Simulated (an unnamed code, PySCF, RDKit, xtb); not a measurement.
**C2H11NO2Si2: ranking a sample of isomers**

A sample of isomers of C2H11NO2Si2 is drawn. Aim: find which of them has the lowest free energy at 298.15 K, then its properties. The sample is small against all isomers, and the most stable one of this formula need not be in it.

Plan: many cheap relaxations first (GFN2-xTB), then density-functional screening, relaxation at PBE0-D3(BJ)/def2-SVP, vibrations (at GFN2-xTB) and a final energy. The numbers are computed, not measured.

### Step 1. Possible bonding patterns

Isomers were taken from a list of plausible structures; this is a sample, not all of them. That gives 8 candidates.

| label | SMILES | spin |
| --- | --- | --- |
| c007 | CN[Si@](O)([SiH3])OC | singlet |
| c166 | N[SiH2]OCC[SiH2]O | singlet |
| c193 | CN(C)[Si@H](O)O[SiH3] | singlet |
| c335 | CC[SiH2][Si](N)(O)O | singlet |
| c583 | CCO[SiH2]O[SiH2]N | singlet |
| c599 | CCO[SiH2][Si@H](N)O | singlet |
| c608 | CCO[Si@H](N)O[SiH3] | singlet |
| c662 | CN[Si](O)(O)C[SiH3] | singlet |

Candidates are built by distance geometry, with a force field where one applies, in up to four conformers (letters a to d).

### Step 2. Cheap relaxation of all starts

All 32 starts are relaxed the same way. One of them, c599c (taken from a list of plausible isomers, embedded by distance geometry and MMFF94), in full:

start.xyz

```xyz
18
c599c
C     -0.592289    -0.552639     2.977238
C      0.250965     0.645944     2.567155
N     -0.675061     1.529741    -2.444020
O      0.152287     0.854304     1.173749
O      1.824602     0.789536    -2.456183
Si     0.995266     2.131880     0.501434
Si     0.878650     1.982849    -1.785625
H     -0.568399    -0.731615     3.993450
H     -1.651831    -0.388115     2.661231
H     -0.281361    -1.472007     2.387141
H      1.334875     0.447668     2.845670
H     -0.069566     1.536330     3.104375
H      0.358663     3.402297     0.971278
H      2.412879     2.126489     0.962873
H      1.243627     3.242337    -2.467917
H     -0.965137     0.718707    -1.895382
H     -1.326406     2.289630    -2.234983
H      1.472567     0.443811    -3.321366
```

On the command line:

```
$ xtb start.xyz --gfn 2 --opt
```

What it wrote (excerpt; [...] marks lines left out):

```text
* xtb version 6.7.1
[...]
          :  # basis functions                  51          :
[...]
          :  # electrons                        44          :
[...]
          :  Hamiltonian                  GFN2-xTB          :
[...]
          :  net charge                          0          :
          :  unpaired electrons                  0          :
[...]
   *** convergence criteria satisfied after 13 iterations ***
[...]
   *** GEOMETRY OPTIMIZATION CONVERGED AFTER 79 ITERATIONS ***
[...]
   *** convergence criteria satisfied after 3 iterations ***
[...]
         ::                     SUMMARY                     ::
         :::::::::::::::::::::::::::::::::::::::::::::::::::::
         :: total energy             -24.517365185432 Eh    ::
         :: gradient norm              0.000746587082 Eh/a0 ::
         :: HOMO-LUMO gap              4.607412379067 eV    ::
         ::.................................................::
         :: SCC energy               -24.753272651757 Eh    ::
         :: -> isotropic ES            0.080451565507 Eh    ::
         :: -> anisotropic ES          0.002246667645 Eh    ::
         :: -> anisotropic XC         -0.002293999753 Eh    ::
         :: -> dispersion             -0.011798949377 Eh    ::
         :: repulsion energy           0.235907466325 Eh    ::
         :: add. restraining           0.000000000000 Eh    ::
         :: total charge               0.000000000000 e     ::
         :::::::::::::::::::::::::::::::::::::::::::::::::::::
[...]
        22        2.0000           -0.3459073              -9.4126 (HOMO)
        23                         -0.1765880              -4.8052 (LUMO)
[...]
          | TOTAL ENERGY              -24.517365185432 Eh   |
          | GRADIENT NORM               0.000746587082 Eh/α |
          | HOMO-LUMO GAP               4.607412379067 eV   |
           -------------------------------------------------
[...]
```

### Step 3. What the search left

32 of the 32 relaxations converged; 1 ended on a minimum already found. 31 distinct structures remain, the lowest 22 here:

```
label  start           SMILES after     spin  energy (kcal/mol)
c193c  drawn  CN(C)[Si@H](O)O[SiH3]  singlet                0.0
c193a  drawn  CN(C)[Si@H](O)O[SiH3]  singlet                0.1
c193d  drawn  CN(C)[Si@H](O)O[SiH3]  singlet                0.3
c583d  drawn      CCO[SiH2]O[SiH2]N  singlet                2.1
c193b  drawn  CN(C)[Si@H](O)O[SiH3]  singlet                2.7
c583a  drawn      CCO[SiH2]O[SiH2]N  singlet                3.6
c583c  drawn      CCO[SiH2]O[SiH2]N  singlet                3.6
c583b  drawn      CCO[SiH2]O[SiH2]N  singlet                4.0
c608d  drawn    CCO[Si@H](N)O[SiH3]  singlet                4.2
c608b  drawn    CCO[Si@H](N)O[SiH3]  singlet                5.0
c608a  drawn    CCO[Si@H](N)O[SiH3]  singlet                5.3
c608c  drawn    CCO[Si@H](N)O[SiH3]  singlet                5.7
c166a  drawn      N[SiH2]OCC[SiH2]O  singlet               40.8
c166d  drawn      N[SiH2]OCC[SiH2]O  singlet               41.3
c166b  drawn      N[SiH2]OCC[SiH2]O  singlet               43.0
c166c  drawn      N[SiH2]OCC[SiH2]O  singlet               46.4
c599c  drawn    CCO[SiH2][Si@H](N)O  singlet               46.4
c599a  drawn    CCO[SiH2][Si@H](N)O  singlet               47.6
c599b  drawn    CCO[SiH2][Si@H](N)O  singlet               50.2
c599d  drawn    CCO[SiH2][Si@H](N)O  singlet               50.5
c662a  drawn    CN[Si](O)(O)C[SiH3]  singlet               54.0
c662b  drawn    CN[Si](O)(O)C[SiH3]  singlet               54.1
```

### Step 4. Single points on the low minima

A choice of the minima (the low ones first, few conformers of a pattern, up to a cap) and the lowest that fell apart get a single point at r2SCAN-D4/def2-SVP on the tight-binding geometry, and one at HF/STO-3G for comparison. The lowest singlets are also tried as triplets at the same geometry (label ending in t). Within 30 kcal/mol but not screened, among others: c193d, c193b, c583c, c583b, c608a, c608c. The first, c193c:

input.yaml

```yaml
crystal:
  periodic: [false, false, false]
  atoms:
    - {symbol: C, position_ang: [0.301578, -0.268044, -2.556072]}
    - {symbol: C, position_ang: [-0.740671, 1.848401, -2.139083]}
    - {symbol: N, position_ang: [-0.174127, 0.656081, -1.556114]}
    - {symbol: O, position_ang: [-0.702818, 1.410732, 1.018439]}
    - {symbol: O, position_ang: [0.434658, -0.943328, 0.483381]}
    - {symbol: Si, position_ang: [-0.668724, 0.145031, 0.008064]}
    - {symbol: Si, position_ang: [1.050179, -2.405780, 0.766311]}
    - {symbol: H, position_ang: [-0.506789, -0.598508, -3.220407]}
    - {symbol: H, position_ang: [0.732708, -1.137220, -2.067827]}
    - {symbol: H, position_ang: [1.070286, 0.213716, -3.167674]}
    - {symbol: H, position_ang: [-1.082780, 2.509742, -1.348657]}
    - {symbol: H, position_ang: [0.014546, 2.365431, -2.738259]}
    - {symbol: H, position_ang: [-1.592206, 1.615344, -2.789393]}
    - {symbol: H, position_ang: [-2.004904, -0.408700, 0.176092]}
    - {symbol: H, position_ang: [0.098888, 1.881237, 1.233380]}
    - {symbol: H, position_ang: [0.557111, -3.338014, -0.250978]}
    - {symbol: H, position_ang: [2.497008, -2.221419, 0.667019]}
    - {symbol: H, position_ang: [0.623372, -2.814756, 2.102679]}
basis:
  gaussian: {orbitals: def2-SVP}
hamiltonian: {xc: {name: r2SCAN}, dispersion: d4}
scf: {lower_state_search: off}
```

On the command line:

```
$ dft run input.yaml --threads 4 --pin off --max-ram 7830MiB --events-out events.jsonl --progress --plain --runs-dir runs
```

What it wrote (excerpt; [...] marks lines left out):

```text
Warning: RAYON_NUM_THREADS=4 ignored (pool sized by the plan → 4); use --threads N
Functional definition: r2SCAN
  name "r2SCAN"
[...]
1804 factors; their error is unknown
[...]
mean field -23579.70111184 eV, -866.5380329645 hartree, gradient 5.2e-6 eV, S^2 0.000000; 0 other end points of the search recorded, 0 dependent functions left out
reference -23579.70112549 eV, -866.5380334661 hartree; 37, 37 occupied and 124, 124 virtual orbitals, 1804 factors
Total energy: -23579.82386109 eV, -866.5425439163 hartree
Checks for a lower state left out: stability, starts, cluster_reference, orbital_swaps, neighbouring_geometries, increment
```

Wall time 2.5 s (4 threads of Arm Neoverse V1, shared host); peak memory 0.23 GiB.

Relative energies in kcal/mol, each column from its lowest structure that stays in one piece:

| label | SMILES | spin | GFN2-xTB | HF/STO-3G | r2SCAN-D4/def2-SVP |
| --- | --- | --- | --- | --- | --- |
| c608b | CCO[Si@H](N)O[SiH3] | singlet | 5.0 | 0.0 | 0.0 |
| c608d | CCO[Si@H](N)O[SiH3] | singlet | 4.2 | 1.3 | 0.6 |
| c583a | CCO[SiH2]O[SiH2]N | singlet | 3.6 | 2.4 | 0.9 |
| c583d | CCO[SiH2]O[SiH2]N | singlet | 2.1 | 4.3 | 2.9 |
| c193a | CN(C)[Si@H](O)O[SiH3] | singlet | 0.1 | 5.1 | 4.6 |
| c193c | CN(C)[Si@H](O)O[SiH3] | singlet | 0.0 | 6.3 | 4.9 |
| c583at | CCO[SiH2]O[SiH2]N | triplet | – | – | 151.3 |
| c608bt | CCO[Si@H](N)O[SiH3] | triplet | – | – | 155.9 |

[end of part 1 of 4]
